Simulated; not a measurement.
# Ga2Si: a trial structure relaxed, part 2 of 2

Aim: relax Ga2Si from this start, cubic Laves (C15) type (Fd-3m, No. 227), and see where it ends.

DFT r2SCAN, scalar-relativistic, plane waves, PAW.

## Step 4: Full relaxation

The input, input.yaml:

```yaml
crystal:
  lattice:
    - [0.0, 3.7782001062, 3.7782001062]
    - [3.7782001062, 0.0, 3.7782001062]
    - [3.7782001062, 3.7782001062, 0.0]
  atoms:
    - { symbol: Ga, position: [0.125, 0.125, 0.125] }
    - { symbol: Ga, position: [0.625, 0.125, 0.125] }
    - { symbol: Ga, position: [0.125, 0.125, 0.625] }
    - { symbol: Ga, position: [0.125, 0.625, 0.125] }
    - { symbol: Si, position: [0.5, 0.5, 0.5] }
    - { symbol: Si, position: [0.75, 0.75, 0.75] }
basis:
  ecutwfc: 500
kpoints:
  mp_grid: { grid: [10, 10, 10] }
hamiltonian:
  xc: r2scan
scf:
  occupations: { method: gaussian, width: 0.1 }
output:
  forces: true
  stress: true
  eigenvalues: true
relax:
  adjacent_minimum: "off"
  f_tol: 0.01
  max_steps: 80
  cell: { stress_tol: 0.05 }
```

Launch:

```sh
$ dft run input.yaml --threads 1 --pin off --max-ram 2560MiB --backend cpu --events-out ev --progress --plain --runs-dir out
```

The log of the run:

```text
Warning: RAYON_NUM_THREADS=1 ignored (pool sized by the plan → 1); use --threads N
Engine: dft, aarch64-unknown-linux-gnu
Pseudopotentials: kind: paw
Pseudopotential: Ga, paw, valence charge 13, recommended cutoff 500 eV (meta_gga), Ga.paw
Pseudopotential: Si, paw, valence charge 4, recommended cutoff 500 eV (meta_gga), Si.paw
Functional definition: r2SCAN
  parameter k0 = 0.174
  parameter k1 = 0.065
  parameter a1 = 4.9479
  exchange = r2scan_x(k0 = k0, k1 = k1, a1 = a1)
  correlation = r2scan_c
Crystal: 6 atoms, lattice volume = 107.866 Å³
Basis set: ecut = 500 eV, 2733 PW (Γ), exchange–correlation on 160×160×160 points (64 copies of the dense FFT grid, shifted against one another)
Bands: 36, of which v1, the nominal top of the filled ones, is band 30 counted from 1 (29 counted from 0)
Symmetry: 48 space group operations
Space group: Fd-3m (ITA 227), of the structure as read, at distance tolerance 4.8e-5 Å
k-points: 47 of 1000
Non-local potential: Ga, projectors of the file, l = 0: 2, l = 1: 2, l = 2: 3, l = 3: 1
Non-local potential: Si, projectors of the file, l = 0: 2, l = 1: 2, l = 2: 2
PAW form: soft (Blöchl's): semilocal exchange-correlation on the pseudo side does not see the compensation charge
PAW frozen core: Ga, regenerated for the run's functional (the file was generated under x = pbe(κ = 0.804, μ = 0.2195149727645171), c = pbe(β = 0.06672455060314922))
PAW frozen core: Si, regenerated for the run's functional (the file was generated under x = pbe(κ = 0.804, μ = 0.2195149727645171), c = pbe(β = 0.06672455060314922))
PAW one-centre angular grid: Ga, 590 points (default); XC on 160 Gauss nodes
PAW one-centre angular grid: Si, 302 points (default); XC on 160 Gauss nodes
Initial density: superposition of atomic densities (neutral atoms: chi_scale 0, normalization atom), corrected by the library's trained network
Initial wavefunctions: pseudopotential atomic-orbital guess
Functional: x = r2scan, c = r2scan; τ floored in thin density (d = 2e-4 eV/Å³)
SCF iter   1: F=—  HF=-16435.564040 eV  |F-HF|=—  |Δ(HF+E_count)|=         —  Δρ=1.10e-2  dr2=8.46e-2  dr2_τ=4.27e-3  ethr=1.77e-3  ⟨swp⟩=5.9  Hψ=6563  notcnv=0
preconditioner: auto → Kerker (q_TF=auto, 2.474 Å⁻¹)  [metal: Δε(μ)=0.022 eV  Ē_g=14.469 eV  σ=0.100 eV  W_gap=0.12  n_scr=26 (ndim 8)  ℏωp=27.7 eV  f_vac=0.000  D(μ)=3.64/eV (n_scr^D=26)]
SCF iter   2: F=—  HF=-16435.560436 eV  |F-HF|=—  |Δ(HF+E_count)|=   3.60e-3  Δρ=3.06e-3  dr2=7.99e-3  dr2_τ=1.34e-4  ethr=1.41e-4  ⟨swp⟩=2.0  Hψ=3704  notcnv=0  defer=55
SCF iter   3: F=—  HF=-16435.557193 eV  |F-HF|=—  |Δ(HF+E_count)|=   3.24e-3  Δρ=2.59e-3  dr2=4.86e-3  dr2_τ=1.74e-5  ethr=1.33e-5  ⟨swp⟩=2.0  Hψ=2586  notcnv=0  defer=55
SCF iter   4: F=—  HF=-16435.555708 eV  |F-HF|=—  |Δ(HF+E_count)|=   1.49e-3  Δρ=2.78e-4  dr2=7.89e-5  dr2_τ=5.79e-7  ethr=8.10e-6  ⟨swp⟩=2.0  Hψ=2069  notcnv=0  defer=55
SCF iter   5: F=—  HF=-16435.555783 eV  |F-HF|=—  |Δ(HF+E_count)|=   7.51e-5  Δρ=8.68e-5  dr2=8.67e-6  dr2_τ=1.10e-7  ethr=1.32e-7  ⟨swp⟩=2.0  Hψ=3066  notcnv=0  defer=55
SCF iter   6: F=—  HF=-16435.555784 eV  |F-HF|=—  |Δ(HF+E_count)|=   1.78e-6  Δρ=2.99e-5  dr2=1.56e-6  dr2_τ=3.82e-9  ethr=1.44e-8  ⟨swp⟩=2.0  Hψ=2120  notcnv=0  defer=55
SCF iter   7: F=—  HF=-16435.555785 eV  |F-HF|=—  |Δ(HF+E_count)|=   3.78e-7  Δρ=6.17e-6  dr2=1.00e-7  dr2_τ=1.68e-10  ethr=2.60e-9  ⟨swp⟩=2.0  Hψ=3059  notcnv=0  defer=55
SCF iter   8: F=-16435.555785 eV  HF=-16435.555785 eV  |F-HF|=6.33e-10  |Δ(HF+E_count)|=   1.74e-8  Δρ=9.78e-7  dr2=1.54e-9  dr2_τ=1.15e-11  ethr=1.67e-10  ⟨swp⟩=7.7  Hψ=6975  notcnv=0
SCF 1 converged in 8 iterations: F = -16435.555785 eV  dr2 = 1.54e-9
relax step   1: F+E_penalty+E_count = -16435.55578474 eV  Δ(F+E_penalty+E_count) = +0.000e0 eV  max|allowed force component| = 1.195e-17 eV/Å  Δτ_max = 0.0000 Å  P = -0.401 GPa  Ω = 107.866 Å³  (8 SCF iters, dr2 threshold 1.00e-7 eV, accepted)
Crystal: 6 atoms, lattice volume = 107.243 Å³
Initial density: handed on by an earlier stage of this run
Initial wavefunctions: those handed on with the density
iter 1 solved again at ethr=1.13e-7 eV; its pass at ethr=3.10e-3 eV (dr2=6.76e-5 eV) is discarded
SCF iter   1: F=—  HF=-16435.555960 eV  |F-HF|=—  |Δ(HF+E_count)|=         —  Δρ=1.65e-4  dr2=5.14e-5  dr2_τ=1.63e-4  ethr=1.13e-7  ⟨swp⟩=2.0  Hψ=8101  notcnv=0
preconditioner: auto → Kerker (q_TF=auto, 2.477 Å⁻¹)  [metal: Δε(μ)=0.051 eV  Ē_g=14.274 eV  σ=0.100 eV  W_gap=0.28  n_scr=26 (ndim 8)  ℏωp=27.8 eV  f_vac=0.000  D(μ)=3.65/eV (n_scr^D=26)]
SCF iter   2: F=—  HF=-16435.556857 eV  |F-HF|=—  |Δ(HF+E_count)|=   8.98e-4  Δρ=1.16e-4  dr2=1.33e-5  dr2_τ=2.53e-7  ethr=8.56e-8  ⟨swp⟩=2.1  Hψ=3132  notcnv=0
SCF iter   3: F=—  HF=-16435.556857 eV  |F-HF|=—  |Δ(HF+E_count)|=   7.41e-8  Δρ=7.68e-5  dr2=4.68e-6  dr2_τ=5.03e-8  ethr=2.22e-8  ⟨swp⟩=2.0  Hψ=3114  notcnv=0
SCF iter   4: F=—  HF=-16435.556859 eV  |F-HF|=—  |Δ(HF+E_count)|=   1.56e-6  Δρ=2.25e-5  dr2=5.78e-7  dr2_τ=8.01e-9  ethr=7.80e-9  ⟨swp⟩=2.0  Hψ=3084  notcnv=0
SCF iter   5: F=-16435.556859 eV  HF=-16435.556859 eV  |F-HF|=1.99e-8  |Δ(HF+E_count)|=   4.07e-7  Δρ=6.38e-6  dr2=3.82e-8  dr2_τ=5.71e-10  ethr=6.70e-10  ⟨swp⟩=5.1  Hψ=7294  notcnv=0
SCF 2 converged in 5 iterations: F = -16435.556859 eV  dr2 = 3.82e-8
relax step   2: F+E_penalty+E_count = -16435.55685862 eV  Δ(F+E_penalty+E_count) = -1.074e-3 eV  max|allowed force component| = 4.780e-17 eV/Å  Δτ_max = 0.0000 Å  P = -0.050 GPa  Ω = 107.243 Å³  energy of the carried Pulay correction = +1.926e-4 eV  (5 SCF iters, dr2 threshold 4.02e-7 eV, accepted)
Initial wavefunctions: pseudopotential atomic-orbital guess (no wavefunctions were taken with the density)
iter 1 solved again at ethr=4.16e-8 eV; its pass at ethr=3.10e-3 eV (dr2=2.49e-5 eV) is discarded
SCF iter   1: F=—  HF=-16435.556674 eV  |F-HF|=—  |Δ(HF+E_count)|=         —  Δρ=7.95e-6  dr2=4.20e-8  dr2_τ=1.34e-8  ethr=4.16e-8  ⟨swp⟩=3.7  Hψ=11534  notcnv=0
preconditioner: auto → Kerker (q_TF=auto, 2.477 Å⁻¹)  [metal: Δε(μ)=0.051 eV  Ē_g=14.276 eV  σ=0.100 eV  W_gap=0.28  n_scr=26 (ndim 8)  ℏωp=27.8 eV  f_vac=0.000  D(μ)=3.66/eV (n_scr^D=26)]
SCF iter   2: F=—  HF=-16435.556672 eV  |F-HF|=—  |Δ(HF+E_count)|=   2.62e-6  Δρ=5.96e-6  dr2=2.32e-8  dr2_τ=6.70e-10  ethr=7.00e-11  ⟨swp⟩=2.1  Hψ=3120  notcnv=0
SCF iter   3: F=—  HF=-16435.556672 eV  |F-HF|=—  |Δ(HF+E_count)|=   1.49e-8  Δρ=2.55e-6  dr2=5.75e-9  dr2_τ=1.12e-10  ethr=3.86e-11  ⟨swp⟩=2.0  Hψ=3115  notcnv=0
SCF iter   4: F=—  HF=-16435.556672 eV  |F-HF|=—  |Δ(HF+E_count)|=   6.77e-9  Δρ=8.94e-7  dr2=9.95e-10  dr2_τ=4.66e-12  ethr=9.58e-12  ⟨swp⟩=2.0  Hψ=3091  notcnv=0
SCF iter   5: F=—  HF=-16435.556672 eV  |F-HF|=—  |Δ(HF+E_count)|=   1.11e-9  Δρ=3.19e-7  dr2=8.75e-11  dr2_τ=8.12e-13  ethr=1.66e-12  ⟨swp⟩=2.0  Hψ=3117  notcnv=0
SCF iter   6: F=-16435.556672 eV  HF=-16435.556672 eV  |F-HF|=7.28e-12  |Δ(HF+E_count)|=  7.28e-12  Δρ=4.15e-8  dr2=4.82e-12  dr2_τ=2.21e-14  ethr=1.00e-12  ⟨swp⟩=4.0  Hψ=5174  notcnv=0
SCF 3 converged in 6 iterations: F = -16435.556672 eV  dr2 = 4.82e-12
relax step   3: F+E_penalty+E_count = -16435.55667166 eV  Δ(F+E_penalty+E_count) = +1.870e-4 eV  max|allowed force component| = 5.782e-17 eV/Å  Δτ_max = 0.0000 Å  P = -0.052 GPa  Ω = 107.243 Å³  stress off target by 5.15e-2 GPa  SCF on the basis re-selected at this cell (its energy is not comparable with the rows above)  (6 SCF iters)
basis re-selected at this cell: Δ(F+E_penalty+E_count) = +1.870e-4 eV, ΔP = -0.002 GPa vs the last step (what re-selecting the basis moved, of the pressure what is left beyond the Pulay correction that the steps carried, after the strain that the cell walked since its last selection, with what the two solves' SCF thresholds leave and, on support functions, any second-order correction that the steps lacked; it is no measure of the basis error at this ecutwfc). This SCF's stress stands 5.15e-2 GPa from its target on what of the cell is left free (relax.cell.stress_tol is 5.00e-2 GPa) and its largest allowed force component is 5.78e-17 eV/Å (relax.f_tol is 1.00e-2 eV/Å): not within both, so this SCF does not close the relaxation
Crystal: 6 atoms, lattice volume = 107.152 Å³
iter 1 solved again at ethr=2.52e-9 eV; its pass at ethr=3.10e-3 eV (dr2=1.51e-6 eV) is discarded
SCF iter   1: F=—  HF=-16435.556695 eV  |F-HF|=—  |Δ(HF+E_count)|=         —  Δρ=2.44e-5  dr2=1.13e-6  dr2_τ=3.50e-6  ethr=2.52e-9  ⟨swp⟩=2.0  Hψ=8107  notcnv=0
preconditioner: auto → Kerker (q_TF=auto, 2.477 Å⁻¹)  [metal: Δε(μ)=0.054 eV  Ē_g=14.279 eV  σ=0.100 eV  W_gap=0.29  n_scr=26 (ndim 8)  ℏωp=27.8 eV  f_vac=0.000  D(μ)=3.65/eV (n_scr^D=26)]
SCF iter   2: F=—  HF=-16435.556714 eV  |F-HF|=—  |Δ(HF+E_count)|=   1.96e-5  Δρ=1.69e-5  dr2=2.88e-7  dr2_τ=5.55e-9  ethr=1.88e-9  ⟨swp⟩=2.1  Hψ=3133  notcnv=0
SCF iter   3: F=—  HF=-16435.556714 eV  |F-HF|=—  |Δ(HF+E_count)|=  7.89e-10  Δρ=1.13e-5  dr2=1.02e-7  dr2_τ=1.08e-9  ethr=4.79e-10  ⟨swp⟩=2.0  Hψ=3115  notcnv=0
SCF iter   4: F=—  HF=-16435.556714 eV  |F-HF|=—  |Δ(HF+E_count)|=   3.30e-8  Δρ=3.29e-6  dr2=1.24e-8  dr2_τ=1.70e-10  ethr=1.70e-10  ⟨swp⟩=2.0  Hψ=3085  notcnv=0
SCF iter   5: F=-16435.556714 eV  HF=-16435.556714 eV  |F-HF|=4.33e-10  |Δ(HF+E_count)|=   8.64e-9  Δρ=9.39e-7  dr2=8.11e-10  dr2_τ=1.21e-11  ethr=1.11e-11  ⟨swp⟩=4.2  Hψ=6187  notcnv=0
SCF 4 converged in 5 iterations: F = -16435.556714 eV  dr2 = 8.11e-10
relax step   4: F+E_penalty+E_count = -16435.55671420 eV  Δ(F+E_penalty+E_count) = -4.254e-5 eV  max|allowed force component| = 4.934e-17 eV/Å  Δτ_max = 0.0000 Å  P = +0.001 GPa  Ω = 107.152 Å³  energy of the carried Pulay correction = +2.810e-5 eV  (5 SCF iters, dr2 threshold 6.63e-9 eV, accepted)
iter 1 solved again at ethr=4.59e-8 eV; its pass at ethr=3.10e-3 eV (dr2=2.75e-5 eV) is discarded
SCF iter   1: F=—  HF=-16435.556671 eV  |F-HF|=—  |Δ(HF+E_count)|=         —  Δρ=1.58e-6  dr2=1.35e-9  dr2_τ=6.19e-10  ethr=4.59e-8  ⟨swp⟩=3.7  Hψ=11574  notcnv=0
eigensolver tolerance schedule: the retry pair's looser diagonalisation over-reported the residual by 20346.81 of it (diagonalisation noise at 0.43 of the residual, at the tolerance the schedule requests for it); recorded, not acted on — ethr = c·dr2/N_el stays at c = 1.0e-1
preconditioner: auto → Kerker (q_TF=auto, 2.477 Å⁻¹)  [metal: Δε(μ)=0.054 eV  Ē_g=14.279 eV  σ=0.100 eV  W_gap=0.29  n_scr=26 (ndim 8)  ℏωp=27.8 eV  f_vac=0.000  D(μ)=3.66/eV (n_scr^D=26)]
SCF iter   2: F=—  HF=-16435.556673 eV  |F-HF|=—  |Δ(HF+E_count)|=   2.42e-6  Δρ=1.33e-6  dr2=1.04e-9  dr2_τ=2.94e-11  ethr=2.26e-12  ⟨swp⟩=2.5  Hψ=3192  notcnv=0
SCF iter   3: F=—  HF=-16435.556673 eV  |F-HF|=—  |Δ(HF+E_count)|=  3.53e-10  Δρ=5.40e-7  dr2=2.23e-10  dr2_τ=5.54e-12  ethr=1.73e-12  ⟨swp⟩=2.8  Hψ=3087  notcnv=0
SCF iter   4: F=-16435.556673 eV  HF=-16435.556673 eV  |F-HF|=1.82e-11  |Δ(HF+E_count)|=  1.49e-10  Δρ=1.42e-7  dr2=2.55e-11  dr2_τ=1.51e-13  ethr=1.00e-12  ⟨swp⟩=3.1  Hψ=6476  notcnv=0
SCF 5 converged in 4 iterations: F = -16435.556673 eV  dr2 = 2.55e-11
relax step   5: F+E_penalty+E_count = -16435.55667292 eV  Δ(F+E_penalty+E_count) = +4.128e-5 eV  max|allowed force component| = 4.742e-17 eV/Å  Δτ_max = 0.0000 Å  P = +0.000 GPa  Ω = 107.152 Å³  stress off target by 4.71e-4 GPa  SCF on the basis re-selected at this cell (its energy is not comparable with the rows above)  (4 SCF iters)
basis re-selected at this cell: Δ(F+E_penalty+E_count) = +4.128e-5 eV, ΔP = -0.000 GPa vs the last step (what re-selecting the basis moved, of the pressure what is left beyond the Pulay correction that the steps carried, after the strain that the cell walked since its last selection, with what the two solves' SCF thresholds leave and, on support functions, any second-order correction that the steps lacked; it is no measure of the basis error at this ecutwfc). This SCF's stress stands 4.71e-4 GPa from its target on what of the cell is left free (relax.cell.stress_tol is 5.00e-2 GPa) and its largest allowed force component is 4.74e-17 eV/Å (relax.f_tol is 1.00e-2 eV/Å): within both
SCF converged after 4 iterations
Free energy (F): -16435.556673 eV
Harris-Foulkes:  -16435.556673 eV  (|F-HF|=1.82e-11)
Internal energy: -16435.538396 eV  (E = F + TS)
E sigma→0 (E₀):  -16435.547535 eV
Entropy (-TS):   -0.018277 eV (-3.046 meV/atom)
Fermi energy:    9.626154 eV
--- Per-component energies (eV) ---
  E_band       = -145.786557
  E_kinetic    = 533.048310
  E_local      = -8390.146676  (includes V_loc(G=0)·N_el)
  E_nonlocal   = 1748.835733
  E_hartree    = 3982.469719
  E_xc         = -351.697239
  E_vxc        = -338.768732  (∫ρ·V_xc dr)
  E_paw        = -9040.405384  (= ΣΔE_a)
  E_vpaw       = -1681.760293  (= ΣTr[D̂ρ^β])
  E_aug_tail   = -0.000118  (compensation charges beyond the density's cutoff)
  E_vtau       = 18.065472  (kinetic-family band-sum trace: ∫τ·v_τ [+ j·A + Jᵃ·Aᵃ] dr)
  E_ewald      = -4914.877597
  E_core_change = -2.765145  (= ΣΔE_core)
  E_smearing   = -0.018277  (= −TS)
  E_closure    = -0.000000  (closes the sum)
  Σ components = -16435.556673   (vs F -16435.556673, Δ=0.00e0)
--- Forces (eV/Å), atoms counted from 1 ---
  atom   1  Ga     0.00000000     0.00000000     0.00000000
  atom   2  Ga    -0.00000000     0.00000000     0.00000000
  atom   3  Ga    -0.00000000     0.00000000    -0.00000000
  atom   4  Ga    -0.00000000     0.00000000    -0.00000000
  atom   5  Si     0.00000000    -0.00000000    -0.00000000
  atom   6  Si    -0.00000000     0.00000000     0.00000000
  max |Σ_I F_I| component: 2.08e-17 eV/Å
--- Stress (GPa, compression-positive) ---
        0.000471      -0.000000      -0.000000
        0.000000       0.000471      -0.000000
       -0.000000      -0.000000       0.000471
  P = ⅓ Tr σ = 0.0005 GPa (0.005 kbar)
--- Band table (eV; the first three rows and the last of 47) ---
  k-point 0: bands = ["-6.4869", "-6.2423", "-6.2423", "-6.2423", "-6.1886", "-6.1886", "-6.0125", "-6.0125", "-6.0125", "-5.8053", "-5.8053", "-5.8053", "-5.7856", "-5.7856", "-5.7497", "-5.7497", "-5.7497", "-5.5854", "-5.5854", "-5.5854", "-3.0205", "3.7376", "4.0946", "5.8346", "5.8806", "5.8806", "5.8806", "6.1732", "6.1732", "6.1732", "8.6429", "8.6429", "8.6429", "9.0806", "9.0806", "15.6279"]
  k-point 1: bands = ["-6.4741", "-6.2393", "-6.2336", "-6.2336", "-6.1823", "-6.1823", "-6.0124", "-6.0078", "-6.0078", "-5.8089", "-5.8089", "-5.8054", "-5.7882", "-5.7882", "-5.7638", "-5.7504", "-5.7504", "-5.5999", "-5.5999", "-5.5854", "-2.9385", "3.3649", "3.7692", "5.3991", "5.5383", "5.5383", "5.7116", "6.6615", "6.6615", "7.5063", "7.8558", "7.8558", "9.0683", "10.0397", "10.0397", "14.9817"]
  k-point 2: bands = ["-6.4397", "-6.2293", "-6.2156", "-6.2156", "-6.1575", "-6.1575", "-6.0123", "-5.9938", "-5.9938", "-5.8230", "-5.8230", "-5.8058", "-5.8042", "-5.7927", "-5.7927", "-5.7529", "-5.7529", "-5.6403", "-5.6403", "-5.5854", "-2.6916", "2.2385", "3.5065", "4.9165", "5.2397", "5.2397", "6.1493", "6.8922", "6.8922", "7.5803", "7.5803", "9.3047", "10.0580", "11.3307", "11.3307", "13.6391"]
  k-point 46: bands = ["-6.1838", "-6.1838", "-6.1441", "-6.1441", "-6.0194", "-6.0194", "-5.9936", "-5.9936", "-5.9242", "-5.9242", "-5.8976", "-5.8976", "-5.8629", "-5.8629", "-5.8084", "-5.8084", "-5.7674", "-5.7674", "-5.7271", "-5.7271", "0.1097", "0.1097", "0.8539", "0.8539", "5.3288", "5.3288", "7.0069", "7.0069", "11.2082", "11.2082", "11.3396", "11.3396", "11.7796", "11.7796", "12.0792", "12.0792"]
--- Relaxed structure (3 steps of the walk, 3 accepted, 2 SCFs on fresh bases) ---
  F+E_penalty+E_count = -16435.55667292 eV   max|allowed force component| = 4.742e-17 eV/Å   (the final SCF, on the basis selected at the relaxed cell)
  cell:  # Å, volume = 107.1518 Å³
    - [9.55382256167923e-34, 3.769842397821434, 3.769842397821434]
    - [3.769842397821434, -1.7069496310200225e-33, 3.769842397821434]
    - [3.769842397821434, 3.769842397821434, -2.025410383075997e-33]
  atoms:
    - { symbol: Ga, position: [0.125, 0.125, 0.125] }
    - { symbol: Ga, position: [0.6250000000000001, 0.125, 0.12499999999999994] }
    - { symbol: Ga, position: [0.125, 0.125, 0.6250000000000001] }
    - { symbol: Ga, position: [0.125, 0.6250000000000001, 0.12499999999999994] }
    - { symbol: Si, position: [0.5, 0.5, 0.5] }
    - { symbol: Si, position: [0.7500000000000001, 0.7500000000000001, 0.7500000000000001] }
```

It took 3.6 min on 1 thread of Arm Neoverse N1, shared host; peak memory 0.75 GiB.

The steps of the relaxation:

```csv
step,energy from step 1 (eV/cell),largest force component (eV/Å),pressure (GPa),volume (Å³)
1,0.0000,0.0000,-0.40,107.87
2,-0.0011,0.0000,-0.05,107.24
3,-0.0009,0.0000,-0.05,107.24
4,-0.0009,0.0000,0.00,107.15
5,-0.0009,0.0000,0.00,107.15
```

Step 1 is the start. Steps 3, 5 each repeat the geometry before them on a plane-wave basis chosen anew, so the energy can jump there without any move.

Lengths and angles in the start's conventional setting:

|  | before | after | change |
| --- | --- | --- | --- |
| a (Å) | 7.556 | 7.540 | -0.2 % |
| b (Å) | 7.556 | 7.540 | -0.2 % |
| c (Å) | 7.556 | 7.540 | -0.2 % |
| volume (Å³/atom) | 17.98 | 17.86 | -0.7 % |
| shortest distance (Å) | 2.672 | 2.666 | -0.2 % |
| space group (0.01 Å) | Fd-3m | Fd-3m | same |

The run keeps the 48 symmetry operations of the start, so it could not have lowered the symmetry.

## Step 5: Results

What follows sums up all 2 parts. Changes of volume or cell count from the first structure of part 1.

Formation energies count from the elements, computed with the same settings in runs not shown here.

```
                          quantity                                                                      value
               cell (conventional)  a = 7.540 Å, b = 7.540 Å, c = 7.540 Å, α = 90.00°, β = 90.00°, γ = 90.00°
                       space group                                                            Fd-3m (No. 227)
                            volume                                                              17.86 Å³/atom
                   gap on the mesh                                                               none (metal)
formation energy from the elements                                                             +0.609 eV/atom
```

In words: The space group stayed Fd-3m, and from the first guess the volume went from 16.83 to 17.86 Å³/atom. The formation energy of +0.61 eV/atom is positive, so the elements lie lower than this structure; another structure of the compound can lie lower.
